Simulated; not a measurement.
# CH6AlGaO: geometry optimisation

The task: find the minimum of CH6AlGaO nearest to the start.

Method: RKS r2SCAN-D4/def2-SVP; program: unnamed code.

## (1) The system as given

SMILES `[OH][AlH][CH2][GaH2]`, 10 atoms, charge 0, spin multiplicity 1.

Atoms are counted from 1 here; the program's logs count them from 0.

Bond lengths: O1–Al2 1.772 Å, O1–Ga4 2.227 Å, O1–H5 0.970 Å, Al2–C3 1.931 Å, Al2–H6 1.599 Å, C3–Ga4 2.032 Å, C3–H7 1.111 Å, C3–H8 1.111 Å, Ga4–H9 1.587 Å, Ga4–H10 1.586 Å. Angles: Al2–O1–Ga4 90.4°, Al2–O1–H5 137.0°, Ga4–O1–H5 132.6°, O1–Al2–C3 96.5°, O1–Al2–H6 118.1°, C3–Al2–H6 145.4°, Al2–C3–Ga4 92.2°, Al2–C3–H7 114.5°, Al2–C3–H8 114.5°, Ga4–C3–H7 113.3°, Ga4–C3–H8 113.6°, H7–C3–H8 108.2°, O1–Ga4–C3 80.8°, O1–Ga4–H9 101.8°, O1–Ga4–H10 101.9°, C3–Ga4–H9 118.0°, C3–Ga4–H10 117.9°, H9–Ga4–H10 121.8°.

Geometry (Å):

```xyz
10
CH6AlGaO
O    -0.68193    1.02484   -0.84396
Al   -1.34921   -0.50428   -0.24582
C     0.23458   -1.08039    0.69664
Ga    1.25664    0.59325    0.16380
H    -0.98677    1.76625   -1.39062
H    -2.86007   -0.86557   -0.62550
H     0.68813   -2.01560    0.30523
H     0.10245   -1.19102    1.79376
H     1.34628    1.77799    1.21561
H     2.24989    0.49452   -1.06916
```

## (2) Relaxation

input.yaml

```yaml
crystal:
  periodic: [false, false, false]
  atoms:
    - { symbol: O, position_ang: [-0.681934, 1.024839, -0.843964] }
    - { symbol: Al, position_ang: [-1.349209, -0.50428, -0.245817] }
    - { symbol: C, position_ang: [0.23458, -1.080389, 0.696643] }
    - { symbol: Ga, position_ang: [1.256644, 0.593254, 0.163802] }
    - { symbol: H, position_ang: [-0.986765, 1.766248, -1.390616] }
    - { symbol: H, position_ang: [-2.860071, -0.86557, -0.625496] }
    - { symbol: H, position_ang: [0.688126, -2.015601, 0.305226] }
    - { symbol: H, position_ang: [0.10245, -1.191017, 1.793763] }
    - { symbol: H, position_ang: [1.346279, 1.777988, 1.21561] }
    - { symbol: H, position_ang: [2.24989, 0.494517, -1.069161] }
basis:
  gaussian: { orbitals: def2-SVP }
hamiltonian:
  xc: r2scan
  dispersion: d4
output:
  forces: true
relax:
  f_tol: 0.003
  max_steps: 120
```

Command:

```sh
$ dft run input.yaml --threads 1 --pin off --max-ram 2560MiB --backend cpu --events-out ev --progress --plain --runs-dir out
```

Log:

```text
Warning: RAYON_NUM_THREADS=1 ignored (pool sized by the plan → 1); use --threads N
The last accepted step is kept in <dir> (removed where the run ends without a failure and the disk answers)
Engine: dft, aarch64-unknown-linux-gnu
Functional definition: r2SCAN
  parameter k0 = 0.174
  parameter k1 = 0.065
  parameter a1 = 4.9479
  exchange = r2scan_x(k0 = k0, k1 = k1, a1 = a1)
  correlation = r2scan_c
1197 factors; their error is unknown
mean field evaluation 1: about -62132.1144 eV, gradient 7.6e1 eV
mean field evaluation 2: about -62097.5050 eV, gradient 1.4e2 eV
mean field evaluation 4: about -62143.9543 eV, gradient 1.3e1 eV
mean field evaluation 8: about -62144.3246 eV, gradient 2.1e-1 eV
mean field evaluation 16: about -62144.2738 eV, gradient 4.6e-5 eV
mean field -62144.27377200 eV, -2283.7599382194 hartree, gradient 4.6e-5 eV, S^2 0.000000; 0 other end points of the search recorded, 0 dependent functions left out
the calculation of the forces begins
reference -62144.27378617 eV, -2283.7599387400 hartree; 32, 32 occupied and 76, 76 virtual orbitals, 1197 factors
relax step   1: F+E_penalty+E_count = -62144.32448116 eV  Δ(F+E_penalty+E_count) = +0.000e0 eV  max|allowed force component| = 2.972e-1 eV/Å  Δτ_max = 0.0000 Å  (28 SCF iters, accepted)
these checks for a lower state are left out or cut short: starts, cluster_reference, orbital_swaps, neighbouring_geometries, increment
1197 factors; their error is unknown
mean field -62144.28705401 eV, -2283.7604263241 hartree, gradient 1.8e-5 eV, S^2 0.000000; 0 other end points of the search recorded, 0 dependent functions left out
the calculation of the forces begins
reference -62144.28706816 eV, -2283.7604268442 hartree; 32, 32 occupied and 76, 76 virtual orbitals, 1197 factors
relax step   2: F+E_penalty+E_count = -62144.33788905 eV  Δ(F+E_penalty+E_count) = -1.341e-2 eV  max|allowed force component| = 1.156e-1 eV/Å  Δτ_max = 0.0242 Å  (32 SCF iters, accepted)
these checks for a lower state are left out or cut short: starts, cluster_reference, orbital_swaps, neighbouring_geometries, increment
1197 factors; their error is unknown
mean field -62144.28846399 eV, -2283.7604781400 hartree, gradient 1.8e-5 eV, S^2 0.000000; 0 other end points of the search recorded, 0 dependent functions left out
the calculation of the forces begins
reference -62144.28847813 eV, -2283.7604786597 hartree; 32, 32 occupied and 76, 76 virtual orbitals, 1197 factors
relax step   3: F+E_penalty+E_count = -62144.33935904 eV  Δ(F+E_penalty+E_count) = -1.470e-3 eV  max|allowed force component| = 2.800e-2 eV/Å  Δτ_max = 0.0088 Å  (32 SCF iters, accepted)
these checks for a lower state are left out or cut short: starts, cluster_reference, orbital_swaps, neighbouring_geometries, increment
1197 factors; their error is unknown
mean field evaluation 32: about -62144.3392 eV, gradient 2.9e-1 eV
mean field -62144.28857142 eV, -2283.7604820881 hartree, gradient 2.3e-5 eV, S^2 0.000000; 0 other end points of the search recorded, 0 dependent functions left out
the calculation of the forces begins
reference -62144.28858556 eV, -2283.7604826075 hartree; 32, 32 occupied and 76, 76 virtual orbitals, 1197 factors
relax step   4: F+E_penalty+E_count = -62144.33946862 eV  Δ(F+E_penalty+E_count) = -1.096e-4 eV  max|allowed force component| = 1.283e-2 eV/Å  Δτ_max = 0.0044 Å  (25 SCF iters, accepted)
these checks for a lower state are left out or cut short: starts, cluster_reference, orbital_swaps, neighbouring_geometries, increment
1197 factors; their error is unknown
mean field -62144.28857893 eV, -2283.7604823641 hartree, gradient 2.0e-5 eV, S^2 0.000000; 0 other end points of the search recorded, 0 dependent functions left out
the calculation of the forces begins
reference -62144.28859307 eV, -2283.7604828836 hartree; 32, 32 occupied and 76, 76 virtual orbitals, 1197 factors
relax step   5: F+E_penalty+E_count = -62144.33947906 eV  Δ(F+E_penalty+E_count) = -1.044e-5 eV  max|allowed force component| = 8.977e-3 eV/Å  Δτ_max = 0.0057 Å  (24 SCF iters, accepted)
these checks for a lower state are left out or cut short: starts, cluster_reference, orbital_swaps, neighbouring_geometries, increment
1197 factors; their error is unknown
mean field -62144.28859341 eV, -2283.7604828961 hartree, gradient 6.5e-6 eV, S^2 0.000000; 0 other end points of the search recorded, 0 dependent functions left out
the calculation of the forces begins
reference -62144.28860754 eV, -2283.7604834155 hartree; 32, 32 occupied and 76, 76 virtual orbitals, 1197 factors
relax step   6: F+E_penalty+E_count = -62144.33949261 eV  Δ(F+E_penalty+E_count) = -1.355e-5 eV  max|allowed force component| = 1.137e-3 eV/Å  Δτ_max = 0.0023 Å  (24 SCF iters, accepted)
1197 factors; their error is unknown
mean field evaluation 64: about -62144.2886 eV, gradient 8.3e-4 eV
mean field -62144.28859341 eV, -2283.7604828961 hartree, gradient 6.4e-6 eV, S^2 0.000000; 1 other end points of the search recorded, 0 dependent functions left out
the calculation of the forces begins
reference -62144.28860754 eV, -2283.7604834155 hartree; 32, 32 occupied and 76, 76 virtual orbitals, 1197 factors
Total energy: -62144.33950674 eV, -2283.7623539266 hartree
Atom 0 at    -0.673396     1.019603    -0.837525 Å, force    -0.000386     0.000592    -0.000448 eV/Å
Atom 1 at    -1.338594    -0.498019    -0.246226 Å, force     0.000177     0.000100     0.000009 eV/Å
Atom 2 at     0.230128    -1.076049     0.693486 Å, force    -0.000696    -0.000465    -0.000375 eV/Å
Atom 3 at     1.240188     0.585869     0.158852 Å, force     0.000489     0.001137    -0.000067 eV/Å
Atom 4 at    -0.969305     1.764096    -1.371374 Å, force     0.000010    -0.000358     0.000263 eV/Å
Atom 5 at    -2.833921    -0.861918    -0.627450 Å, force     0.000585    -0.000222     0.000145 eV/Å
Atom 6 at     0.685415    -2.007272     0.313859 Å, force    -0.000265    -0.000119     0.000153 eV/Å
Atom 7 at     0.107654    -1.183293     1.785291 Å, force     0.000019    -0.000180     0.000287 eV/Å
Atom 8 at     1.330875     1.762285     1.195726 Å, force     0.000096    -0.000181     0.000083 eV/Å
Atom 9 at     2.220946     0.494688    -1.064650 Å, force    -0.000030    -0.000304    -0.000049 eV/Å
Dipole moment:    -0.579815    -0.011137    -0.221947 e Å
```

Wall time 60 s (1 thread of Arm Neoverse V2, shared host); peak memory 0.17 GiB.

Step by step:

| step | energy from step 1 (eV) | largest force component (eV/Å) |
| --- | --- | --- |
| 1 | 0.0000 | 0.2972 |
| 2 | -0.0134 | 0.1156 |
| 3 | -0.0149 | 0.0280 |
| 4 | -0.0150 | 0.0128 |
| 5 | -0.0150 | 0.0090 |
| 6 | -0.0150 | 0.0011 |

Bonds that changed most:

| bond | before (Å) | after (Å) | change (Å) |
| --- | --- | --- | --- |
| O1–Ga4 | 2.227 | 2.201 | -0.026 |
| Ga4–H9 | 1.587 | 1.571 | -0.016 |
| Ga4–H10 | 1.586 | 1.571 | -0.016 |
| C3–Ga4 | 2.032 | 2.017 | -0.015 |
| Al2–H6 | 1.599 | 1.585 | -0.014 |
| Al2–C3 | 1.931 | 1.918 | -0.013 |
| O1–Al2 | 1.772 | 1.759 | -0.013 |
| O1–H5 | 0.970 | 0.963 | -0.008 |

## (3) Results

| quantity | value |
| --- | --- |
| energy gained | 0.0150 eV |
| root mean square move | 0.020 Å |
| dipole moment | 2.98 D |

What this shows: Bond lengths: O1–Al2 1.759 Å, O1–Ga4 2.201 Å, O1–H5 0.963 Å, Al2–C3 1.918 Å, Al2–H6 1.585 Å, C3–Ga4 2.017 Å, C3–H7 1.104 Å, C3–H8 1.104 Å, Ga4–H9 1.571 Å, Ga4–H10 1.571 Å. Angles: Al2–O1–Ga4 90.4°, Al2–O1–H5 137.5°, Ga4–O1–H5 132.1°, O1–Al2–C3 96.6°, O1–Al2–H6 118.3°, C3–Al2–H6 145.1°, Al2–C3–Ga4 91.8°, Al2–C3–H7 115.0°, Al2–C3–H8 115.0°, Ga4–C3–H7 113.4°, Ga4–C3–H8 113.4°, H7–C3–H8 107.7°, O1–Ga4–C3 81.2°, O1–Ga4–H9 101.6°, O1–Ga4–H10 101.6°, C3–Ga4–H9 118.1°, C3–Ga4–H10 118.1°, H9–Ga4–H10 121.4°. No frequencies were computed here.
